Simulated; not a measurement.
# Zn5In6O14: melt and quench, part 2 of 2

This session takes Zn5In6O14 and sets out to follow a random packing through a hot liquid and a fast quench, and see what structure it leaves.

DFT PBE, scalar-relativistic, plane waves, PAW.

## 4. Changing settings: n_extra_bands 1, spin_polarized true

Contents of input.yaml:

```yaml
crystal:
  lattice:
    - [8.320258, 0.040526, -0.625085]
    - [0.02511, 6.875592, 0.400445]
    - [-0.621705, 0.378072, 6.249848]
  atoms:
    - { symbol: In, position: [0.185997014, 0.3342953909, 0.9674760001] }
    - { symbol: In, position: [0.0332561227, 0.3754820362, 0.4399659739] }
    - { symbol: In, position: [0.1715993863, 0.8811731621, 0.7153500011] }
    - { symbol: In, position: [0.8277134813, 0.5745189949, 0.8347837181] }
    - { symbol: In, position: [0.4786203796, 0.3817326139, 0.5374268375] }
    - { symbol: In, position: [0.5749093379, 0.9831586234, 0.6267812424] }
    - { symbol: O, position: [0.8769720621, 0.3381757584, 0.6703184315] }
    - { symbol: O, position: [0.106721542, 0.0376532154, 0.970057915] }
    - { symbol: O, position: [0.5129564084, 0.6565012631, 0.3222990669] }
    - { symbol: O, position: [0.4245404386, 0.9086137496, 0.8589039743] }
    - { symbol: O, position: [0.1980779795, 0.6476552513, 0.9753065493] }
    - { symbol: O, position: [0.957264865, 0.3869333449, 0.0985008865] }
    - { symbol: O, position: [0.8163728501, 0.859395413, 0.6746865423] }
    - { symbol: O, position: [0.4302316302, 0.8428431502, 0.3501510436] }
    - { symbol: O, position: [0.5816481333, 0.532920823, 0.8106108355] }
    - { symbol: O, position: [0.078577547, 0.0668777891, 0.4341218992] }
    - { symbol: O, position: [0.737403604, 0.9917380372, 0.1045540828] }
    - { symbol: O, position: [0.0554274614, 0.691297506, 0.4323870316] }
    - { symbol: O, position: [0.2577546803, 0.3655139926, 0.6547791833] }
    - { symbol: O, position: [0.4160626267, 0.3006057945, 0.1761598873] }
    - { symbol: Zn, position: [0.8727547041, 0.1239833059, 0.9171885068] }
    - { symbol: Zn, position: [0.5137231091, 0.0658854226, 0.1056309947] }
    - { symbol: Zn, position: [0.4538490371, 0.614461465, 0.0104781558] }
    - { symbol: Zn, position: [0.1743140895, 0.8258357756, 0.2150527926] }
    - { symbol: Zn, position: [0.8783302653, 0.9031203511, 0.3714917741] }
basis:
  ecutwfc: 420
kpoints:
  mp_grid: { grid: [3, 4, 4] }
hamiltonian:
  xc: pbe
scf:
  occupations: { method: gaussian, width: 0.02 }
  n_extra_bands: 1
output:
  forces: true
  eigenvalues: true
  stress: true
magnetization:
  spin_polarized: true
```

Launch:

```console
> dft run input.yaml --threads 2 --pin off --max-ram 5120MiB --backend cpu --events-out ev --progress --plain --runs-dir out
```

Standard output:

```text
Warning: RAYON_NUM_THREADS=2 ignored (pool sized by the plan → 2); use --threads N
scf.n_extra_bands = 1 over 111 filled bands (N_el = 222.0): the run solves 112 bands
Engine: dft, x86_64-unknown-linux-gnu
Pseudopotentials: kind: paw
Pseudopotential: In, paw, valence charge 13, recommended cutoff 420 eV (normal), In.paw
Pseudopotential: O, paw, valence charge 6, recommended cutoff 420 eV (normal), O.paw
Pseudopotential: Zn, paw, valence charge 12, recommended cutoff 420 eV (normal), Zn.paw
Functional definition: PBE
  parameter kappa = 0.804
  parameter beta = 0.06672455060314922
  exchange = pbe_x(kappa = kappa, mu = beta*pi^2/3)
  correlation = pbe_c(beta = beta)
Crystal: 25 atoms, lattice volume = 353.579 Å³
Basis set: ecut = 420 eV, 6901 PW (Γ), exchange–correlation on 120×96×90 points (8 copies of the dense FFT grid, shifted against one another)
Bands: 112, of which v1, the nominal top of the filled ones, is band 111 counted from 1 (110 counted from 0)
Symmetry: 1 space group operations
Space group: P1 (ITA 1), of the structure as read, at distance tolerance 7.1e-5 Å
k-points: 26 of 48 (time reversal used)
Non-local potential: In, projectors of the file, l = 0: 2, l = 1: 2, l = 2: 2, l = 3: 2
Non-local potential: O, projectors of the file, l = 0: 2, l = 1: 2, l = 2: 1
Non-local potential: Zn, projectors of the file, l = 0: 2, l = 1: 2, l = 2: 3, l = 3: 1
PAW form: soft (Blöchl's): semilocal exchange-correlation on the pseudo side does not see the compensation charge
PAW one-centre angular grid: In, 590 points (default); XC on 64 Gauss nodes
PAW one-centre angular grid: O, 110 points (default); XC on 64 Gauss nodes
PAW one-centre angular grid: Zn, 590 points (default); XC on 64 Gauss nodes
Initial density: superposition of atomic densities (chi_scale 0.1, normalization cell, long waves kept (reshape's long-wave potential 0.30 eV rms))
Initial wavefunctions: pseudopotential atomic-orbital guess
Functional: x = pbe(κ = 0.804, μ = 0.2195149727645171), c = pbe(β = 0.06672455060314922)
SCF iter   1: F=—  HF=-58129.435275 eV  |F-HF|=—  |Δ(HF+E_count)|=         —  Δρ=4.78e-2 (↑4.78e-2 ↓4.78e-2)  dr2=3.54e1  dr2_m=0.00e0  M=0.000 μB ∫|m|=0.000 μB  β_m=0.30  ethr=3.10e-3  ⟨swp⟩=6.0  Hψ=11843  notcnv=0
preconditioner: auto → Resta (q_TF=auto, 2.525 Å⁻¹)  ε∞=8.5  [insulator: Δε(μ)=0.031 eV  Ē_g=10.729 eV  σ=0.020 eV  W_gap=0.52  n_scr=98 (ndim 8)  ℏωp=29.4 eV  f_vac=0.036  D(μ)=6.87/eV (n_scr^D=36)  ε∞_Penn≈8.5]
spin=Collinear: Resta preconditioning applied to the charge; magnetization (m = ρ↑ − ρ↓) channel mixes plain (no charge-response kernel on spin).
SCF iter   2: F=—  HF=-58124.160100 eV  |F-HF|=—  |Δ(HF+E_count)|=    5.28e0  Δρ=2.71e-2 (↑2.71e-2 ↓2.71e-2)  dr2=8.24e0  dr2_m=0.00e0  M=0.000 μB ∫|m|=0.000 μB  β_m=0.40  ethr=3.10e-3  ⟨swp⟩=2.0  Hψ=6757  notcnv=0
SCF iter   3: F=—  HF=-58122.236551 eV  |F-HF|=—  |Δ(HF+E_count)|=    1.92e0  Δρ=1.27e-2 (↑1.27e-2 ↓1.27e-2)  dr2=2.62e0  dr2_m=0.00e0  M=0.000 μB ∫|m|=0.000 μB  β_m=0.52  ethr=3.10e-3  ⟨swp⟩=2.0  Hψ=3874  notcnv=0
SCF iter   4: F=—  HF=-58119.634821 eV  |F-HF|=—  |Δ(HF+E_count)|=    2.60e0  Δρ=1.03e-2 (↑6.58e-3 ↓1.03e-2)  dr2=7.84e-1  dr2_m=1.54e-1  M=2.000 μB ∫|m|=2.002 μB  ethr=1.18e-3  ⟨swp⟩=2.5  Hψ=5837  notcnv=0
Mixer restart at iter 4: flushing history
SCF iter   5: F=—  HF=-58121.408206 eV  |F-HF|=—  |Δ(HF+E_count)|=         —  Δρ=7.22e-3 (↑7.22e-3 ↓6.84e-3)  dr2=3.02e-1  dr2_m=1.22e-1  M=0.000 μB ∫|m|=0.267 μB  β_m=0.52  ethr=3.53e-4  ⟨swp⟩=4.7  Hψ=13924  notcnv=0
SCF iter   6: F=—  HF=-58121.478088 eV  |F-HF|=—  |Δ(HF+E_count)|=   6.99e-2  Δρ=4.25e-3 (↑3.97e-3 ↓4.25e-3)  dr2=1.48e-1  dr2_m=3.42e-2  M=0.000 μB ∫|m|=0.164 μB  β_m=0.75  ethr=1.36e-4  ⟨swp⟩=2.2  Hψ=11083  notcnv=0
SCF iter   7: F=—  HF=-58121.536688 eV  |F-HF|=—  |Δ(HF+E_count)|=   5.86e-2  Δρ=2.68e-3 (↑2.68e-3 ↓2.46e-3)  dr2=9.18e-2  dr2_m=1.05e-3  M=0.000 μB ∫|m|=0.043 μB  β_m=0.63  ethr=6.69e-5  ⟨swp⟩=2.3  Hψ=12022  notcnv=0
Mixer restart at iter 7: flushing history
SCF iter   8: F=—  HF=-58121.514589 eV  |F-HF|=—  |Δ(HF+E_count)|=         —  Δρ=4.99e-4 (↑4.99e-4 ↓4.99e-4)  dr2=9.74e-3  dr2_m=0.00e0  M=0.000 μB ∫|m|=0.000 μB  β_m=0.63  ethr=4.14e-5  ⟨swp⟩=8.6  Hψ=13075  notcnv=0
SCF iter   9: F=—  HF=-58121.516497 eV  |F-HF|=—  |Δ(HF+E_count)|=   1.91e-3  Δρ=3.55e-4 (↑3.55e-4 ↓3.55e-4)  dr2=5.02e-3  dr2_m=0.00e0  M=0.000 μB ∫|m|=0.000 μB  β_m=0.77  ethr=4.39e-6  ⟨swp⟩=1.0  Hψ=3848  notcnv=0
SCF iter  10: F=—  HF=-58121.519293 eV  |F-HF|=—  |Δ(HF+E_count)|=   2.80e-3  Δρ=4.79e-4 (↑4.79e-4 ↓4.79e-4)  dr2=3.25e-3  dr2_m=0.00e0  M=0.000 μB ∫|m|=0.000 μB  β_m=0.64  ethr=2.26e-6  ⟨swp⟩=2.0  Hψ=5824  notcnv=0
SCF iter  11: F=—  HF=-58121.519165 eV  |F-HF|=—  |Δ(HF+E_count)|=   1.28e-4  Δρ=6.90e-5 (↑6.90e-5 ↓6.90e-5)  dr2=1.04e-4  dr2_m=0.00e0  M=0.000 μB ∫|m|=0.000 μB  β_m=0.73  ethr=1.47e-6  ⟨swp⟩=2.0  Hψ=5824  notcnv=0
SCF iter  12: F=—  HF=-58121.519250 eV  |F-HF|=—  |Δ(HF+E_count)|=   8.51e-5  Δρ=4.35e-5 (↑4.35e-5 ↓4.35e-5)  dr2=4.03e-5  dr2_m=0.00e0  M=0.000 μB ∫|m|=0.000 μB  β_m=0.83  ethr=4.67e-8  ⟨swp⟩=2.0  Hψ=5798  notcnv=0
SCF iter  13: F=—  HF=-58121.519405 eV  |F-HF|=—  |Δ(HF+E_count)|=   1.55e-4  Δρ=2.38e-5 (↑2.38e-5 ↓2.38e-5)  dr2=1.10e-5  dr2_m=0.00e0  M=0.000 μB ∫|m|=0.000 μB  β_m=0.91  ethr=1.82e-8  ⟨swp⟩=2.0  Hψ=5798  notcnv=0
SCF iter  14: F=—  HF=-58121.519413 eV  |F-HF|=—  |Δ(HF+E_count)|=   7.91e-6  Δρ=1.71e-5 (↑1.71e-5 ↓1.71e-5)  dr2=3.47e-6  dr2_m=0.00e0  M=0.000 μB ∫|m|=0.000 μB  β_m=0.78  ethr=4.98e-9  ⟨swp⟩=2.0  Hψ=5798  notcnv=0
SCF iter  15: F=—  HF=-58121.519413 eV  |F-HF|=—  |Δ(HF+E_count)|=   4.57e-7  Δρ=7.04e-6 (↑7.04e-6 ↓7.04e-6)  dr2=7.54e-7  dr2_m=0.00e0  M=0.000 μB ∫|m|=0.000 μB  β_m=0.89  ethr=1.57e-9  ⟨swp⟩=2.0  Hψ=5798  notcnv=0
SCF iter  16: F=—  HF=-58121.519413 eV  |F-HF|=—  |Δ(HF+E_count)|=   4.69e-7  Δρ=4.95e-6 (↑4.95e-6 ↓4.95e-6)  dr2=2.97e-7  dr2_m=0.00e0  M=0.000 μB ∫|m|=0.000 μB  β_m=0.77  ethr=3.39e-10  ⟨swp⟩=2.0  Hψ=5772  notcnv=0
SCF iter  17: F=-58121.519413 eV  HF=-58121.519413 eV  |F-HF|=6.84e-8  |Δ(HF+E_count)|=   1.07e-9  Δρ=2.78e-6 (↑2.78e-6 ↓2.78e-6)  dr2=9.74e-8  dr2_m=0.00e0  M=0.000 μB ∫|m|=0.000 μB  ethr=4.50e-11  ⟨swp⟩=2.0  Hψ=10556  notcnv=0
SCF 1 converged in 17 iterations: F = -58121.519413 eV  dr2 = 9.74e-8
SCF converged after 17 iterations
Magnetization: 0.0000 μB (111.0000 up, 111.0000 down)
Absolute magnetization: 0.0000 μB (∫|ρ↑−ρ↓|)
Spin contamination: 0.0000 ħ² per cell (⟨S²⟩ above its minimum at these occupations)
Per-site moments (μB) at R_I (Å): [(0.0, 0.8767289747346748), (0.0, 0.8687162589386355), (0.0, 0.8608981011384141), (0.0, 0.8481645026541417), (0.0, 0.8658602706340051), (0.0, 0.868498212614723), (0.0, 0.8323558983497762), (0.0, 0.8237287181866031), (0.0, 0.6175780982042892), (0.0, 0.8392645123033057), (0.0, 0.8609999125820594), (0.0, 0.8708367544682953), (0.0, 0.845805552111929), (0.0, 0.6175780982042892), (0.0, 0.7889268924128121), (0.0, 0.8364216693268444), (0.0, 0.7878264324678932), (0.0, 0.8136947597300602), (0.0, 0.8658602706340051), (0.0, 0.7995144642259054), (0.0, 0.7946372161586605), (0.0, 0.7978854751760327), (0.0, 0.7889268924128121), (0.0, 0.8136947597300602), (0.0, 0.7878264324678932)]
Free energy (F): -58121.519413 eV
Harris-Foulkes:  -58121.519413 eV  (|F-HF|=6.84e-8)
Internal energy: -58121.519413 eV  (E = F + TS)
E sigma→0 (E₀):  -58121.519413 eV
Fermi energy:    8.005902 eV
--- Per-component energies (eV) ---
  E_band       = -163.582202
  E_kinetic    = 4555.474448
  E_local      = -21504.081490  (includes V_loc(G=0)·N_el)
  E_nonlocal   = 5990.137613
  E_hartree    = 8659.840778
  E_xc         = -2992.766577
  E_vxc        = -2152.134572  (∫ρ·V_xc dr)
  E_paw        = -36324.382878  (= ΣΔE_a)
  E_vpaw       = -4372.700431  (= ΣTr[D̂ρ^β])
  E_aug_tail   = 0.031949  (compensation charges beyond the density's cutoff)
  E_ewald      = -16505.773257
  E_smearing   = -0.000000  (= −TS)
  E_closure    = 0.000000  (closes the sum)
  Σ components = -58121.519413   (vs F -58121.519413, Δ=0.00e0)
--- Forces (eV/Å), atoms counted from 1 ---
  atom   1  In     0.01978567     0.05314774     0.05839834
  atom   2  In    -0.03499147    -0.09462457    -0.14121546
  atom   3  In    -0.00776140     0.08090552    -0.13820967
  atom   4  In     0.00911866    -0.00050904     0.09177381
  atom   5  In     0.05491765     0.00150937    -0.08019522
  atom   6  In     0.02415589     0.02242011     0.02339585
  atom   7  O     -0.08330451     0.03278459     0.00079088
  atom   8  O      0.00521889    -0.01558649    -0.01067367
  atom   9  O     -0.00334923    -0.03590469     0.12113047
  atom  10  O     -0.06225388     0.02260513    -0.01959334
  atom  11  O      0.01726882    -0.01569804     0.01953305
  atom  12  O      0.03969225    -0.05035386    -0.03647567
  atom  13  O      0.02727020     0.04437702    -0.00497069
  atom  14  O     -0.02261372    -0.03865899    -0.03169318
  atom  15  O      0.03504349     0.01375680    -0.07844692
  atom  16  O      0.01992648     0.00608462     0.03020389
  atom  17  O      0.08635150     0.00415062     0.01635700
  atom  18  O      0.00445259    -0.00774240    -0.02380478
  atom  19  O      0.05026683    -0.02184591     0.17604465
  atom  20  O     -0.08254075     0.00370189     0.01826266
  atom  21  Zn    -0.04143821    -0.00425547     0.01807729
  atom  22  Zn    -0.00696884     0.00214670    -0.02927400
  atom  23  Zn    -0.01163140    -0.01857901    -0.02342772
  atom  24  Zn    -0.00633821    -0.02662536     0.05132964
  atom  25  Zn    -0.03024232     0.04271913    -0.00738399
  max |Σ_I F_I| component: 7.46e-5 eV/Å
--- Stress (GPa, compression-positive) ---
        2.277200       0.589271      -0.152826
        0.589272       0.387800      -0.018550
       -0.152826      -0.018550       0.063970
  P = ⅓ Tr σ = 0.9097 GPa (9.097 kbar)
--- Band table (eV; the first three rows and the last of 52) ---
  k-point 0 ↑: bands = ["-14.0228", "-10.9416", "-10.6146", "-10.4658", "-10.4031", "-10.2508", "-10.1432", "-10.1324", "-10.0546", "-9.9590", "-9.9151", "-9.8219", "-9.5451", "-8.4707", "-6.3075", "-6.2131", "-6.1847", "-6.1672", "-6.1489", "-6.1328", "-6.1145", "-6.0858", "-6.0406", "-6.0066", "-5.9811", "-5.9533", "-5.9310", "-5.9220", "-5.8910", "-5.8861", "-5.8555", "-5.8300", "-5.8169", "-5.7332", "-5.7317", "-5.6876", "-5.6277", "-5.5213", "-5.4750", "-5.4622", "-5.4399", "-5.3022", "-5.2333", "-4.9197", "0.3587", "0.6999", "0.7737", "1.0038", "1.1192", "1.2594", "1.2857", "1.4150", "1.4592", "1.4855", "1.6876", "1.7636", "1.8242", "1.8776", "1.9338", "1.9683", "1.9957", "2.0189", "2.0934", "2.1486", "2.1617", "2.2092", "2.2366", "2.2708", "2.3327", "2.3868", "2.3976", "2.4564", "2.5035", "2.6238", "2.7853", "2.9380", "3.0135", "3.1127", "3.4204", "3.4876", "3.5940", "3.7106", "4.0292", "4.1133", "4.1741", "4.3627", "4.5148", "4.5988", "4.7389", "4.8195", "4.9339", "5.0148", "5.0942", "5.1883", "5.3809", "5.4551", "5.5210", "5.5640", "5.6059", "5.7317", "5.8656", "5.8781", "5.9769", "6.1134", "6.1500", "6.3056", "6.3896", "6.4397", "6.5297", "6.6173", "6.7535", "8.7895"]
  k-point 1 ↑: bands = ["-14.0218", "-10.9000", "-10.6179", "-10.4669", "-10.3889", "-10.2758", "-10.1690", "-10.1200", "-10.0557", "-9.9684", "-9.9315", "-9.8296", "-9.5308", "-8.4711", "-6.3106", "-6.2132", "-6.1882", "-6.1627", "-6.1433", "-6.1280", "-6.1150", "-6.0875", "-6.0423", "-6.0144", "-5.9748", "-5.9535", "-5.9279", "-5.9079", "-5.8907", "-5.8804", "-5.8560", "-5.8281", "-5.7943", "-5.7318", "-5.7184", "-5.6881", "-5.6474", "-5.5608", "-5.5003", "-5.4752", "-5.4451", "-5.3012", "-5.1800", "-4.9798", "0.3880", "0.7449", "0.8609", "1.0366", "1.1574", "1.2928", "1.3240", "1.3826", "1.4145", "1.5207", "1.7155", "1.7890", "1.8508", "1.8604", "1.9022", "1.9509", "1.9734", "2.0234", "2.0767", "2.1106", "2.1574", "2.1845", "2.2345", "2.2794", "2.3313", "2.3800", "2.4121", "2.4483", "2.5573", "2.6614", "2.7441", "2.8916", "3.0380", "3.2494", "3.3904", "3.5069", "3.5811", "3.7997", "3.8875", "4.1130", "4.1550", "4.4048", "4.5029", "4.5652", "4.7456", "4.8785", "4.9475", "5.0099", "5.0691", "5.1506", "5.3011", "5.3573", "5.4487", "5.4852", "5.5389", "5.6631", "5.7654", "5.8803", "5.9873", "6.0301", "6.1450", "6.2785", "6.3391", "6.4180", "6.5420", "6.7041", "7.0264", "8.9544"]
  k-point 2 ↑: bands = ["-14.0208", "-10.8476", "-10.6265", "-10.4794", "-10.3762", "-10.2850", "-10.2025", "-10.1002", "-10.0601", "-9.9784", "-9.9519", "-9.8369", "-9.5169", "-8.4715", "-6.3131", "-6.2134", "-6.1910", "-6.1617", "-6.1404", "-6.1218", "-6.1049", "-6.0817", "-6.0646", "-6.0123", "-5.9698", "-5.9542", "-5.9279", "-5.9100", "-5.8969", "-5.8700", "-5.8487", "-5.8039", "-5.7795", "-5.7337", "-5.7175", "-5.6805", "-5.6633", "-5.5820", "-5.5190", "-5.4892", "-5.4574", "-5.2817", "-5.1593", "-5.0418", "0.4123", "0.7869", "0.9842", "1.0811", "1.1281", "1.3068", "1.3338", "1.3850", "1.4332", "1.5624", "1.6998", "1.8150", "1.8355", "1.8601", "1.9134", "1.9631", "1.9807", "2.0330", "2.0519", "2.0722", "2.1409", "2.1677", "2.1977", "2.2930", "2.3552", "2.3625", "2.3906", "2.4930", "2.6084", "2.6948", "2.7604", "2.8124", "3.1208", "3.2291", "3.3481", "3.5312", "3.5885", "3.7003", "3.9875", "4.0419", "4.2602", "4.3528", "4.4708", "4.6244", "4.6831", "4.8066", "4.9267", "4.9700", "5.1081", "5.2037", "5.2348", "5.3008", "5.3691", "5.4510", "5.5137", "5.6282", "5.7582", "5.8161", "5.9486", "5.9679", "6.0995", "6.2779", "6.3579", "6.4037", "6.5131", "6.6736", "7.2134", "9.4091"]
  k-point 25 ↓: bands = ["-14.0211", "-10.8390", "-10.6325", "-10.4856", "-10.3870", "-10.2283", "-10.1626", "-10.1286", "-10.0980", "-9.9735", "-9.9221", "-9.8292", "-9.6146", "-8.4606", "-6.3231", "-6.2256", "-6.1904", "-6.1628", "-6.1515", "-6.1327", "-6.0901", "-6.0745", "-6.0482", "-6.0145", "-5.9858", "-5.9484", "-5.9348", "-5.9026", "-5.8859", "-5.8590", "-5.8460", "-5.8354", "-5.8160", "-5.7745", "-5.7524", "-5.6941", "-5.6201", "-5.5438", "-5.5015", "-5.4738", "-5.4003", "-5.3448", "-5.1058", "-4.9309", "0.4304", "0.7453", "0.9251", "1.0843", "1.1960", "1.2353", "1.3242", "1.4058", "1.4912", "1.5518", "1.6926", "1.7502", "1.7951", "1.8534", "1.8956", "1.9501", "1.9891", "2.0149", "2.0878", "2.1207", "2.1491", "2.1663", "2.2176", "2.2647", "2.3090", "2.3768", "2.4235", "2.4987", "2.6115", "2.6746", "2.8023", "2.8921", "2.9210", "3.1204", "3.2737", "3.4515", "3.6785", "3.7950", "3.9683", "4.0977", "4.1658", "4.2532", "4.4175", "4.5243", "4.5418", "4.7149", "4.8056", "4.8706", "4.9856", "5.0772", "5.2708", "5.3882", "5.5098", "5.6119", "5.7150", "5.7543", "5.8900", "5.9298", "6.0287", "6.0785", "6.1696", "6.2512", "6.3789", "6.4150", "6.5326", "6.7082", "7.3293", "9.0307"]
```

It took 2.4 min on 2 threads of Intel Xeon at 2.70GHz, shared host; peak memory 1.8 GiB.

| run | ending | energy change | pressure (GPa) | gap (eV) | force (eV/Å) | cycles | time |
| --- | --- | --- | --- | --- | --- | --- | --- |
| step 3 | converged | 0 | 0.9 | 1.10 | 0.18 | 10 | 95 s |
| variant | converged | 0.0 meV/atom | 0.9 | 1.10 | 0.18 | 17 | 2.4 min |


In this step's main run the largest force is 0.18 eV/Å and the pressure 0.9 GPa.

Neighbours within 1.2 times the sum of the covalent radii, but none from a metal cation to another cation:

```csv
atom → neighbour,mean count,mean length (Å),spread (Å)
In → O,4.33,2.16,0.08
O → In,1.86,2.16,0.08
O → O,0.14,1.50,0.00
O → Zn,1.36,2.03,0.09
Zn → O,3.80,2.03,0.09
```

Coordination numbers: In 3-fold × 1, 4-fold × 2, 5-fold × 3; O 3-fold × 9, 4-fold × 5; Zn 3-fold × 1, 4-fold × 4.

Angles between such bonds (mean ± spread): 107 ± 25° at In, 112 ± 14° at O, 109 ± 17° at Zn.

* formation energy from the elements (eV/atom): -1.190
* volume (Å³/atom): 14.14
* gap on the mesh (eV): 1.10

## 5. The stages side by side

Means over the second half of each stage, earlier sessions' stages included (the first, hottest stages at a lower cutoff are left out); the pressure holds its kinetic part:

```
thermostat (K)  duration (fs)  mean T (K)  mean P (GPa)  mean potential energy over the last stage (meV/atom)  largest msd at the end (Å²)  wall time
          3000            372        3846          13.0                                                   416                         3.18    9.8 min
          2160            280        2609           8.3                                                   302                         1.69    6.5 min
          1200            298        1374           6.3                                                    99                         1.11    5.6 min
           300            200         416           3.7                                                     0                         0.25    3.3 min
```

## 6. What came out

This closing draws on all 2 parts.

| quantity | value |
| --- | --- |
| the last frame of the dynamics (relaxation cut short) | formation energy from the elements -1.190 eV/atom; volume 14.14 Å³/atom; gap on the mesh 1.10 eV |
| step 4, run with n_extra_bands 1, spin_polarized true (against step 3) | 0.0 meV/atom |

What this shows: The set temperature drops by 2700 K in 778 fs, about 3×10^15 K/s: far faster than any laboratory quench, and in so small a cell the end may be disordered or ordered by chance. Against the elements the formation energy is -1.19 eV/atom, so even this disordered form lies below the separate elements. In the last cell 3 of 6 In atoms have 5 neighbours. Where the relaxation was cut short, forces remain and the energy is an upper bound. One draw a cell, in a box small enough for each atom to feel its images: these are samples, not averages.

The gaps are Kohn-Sham values of a semilocal functional, not quasiparticle or optical gaps. Such gaps usually fall short of the measured ones.
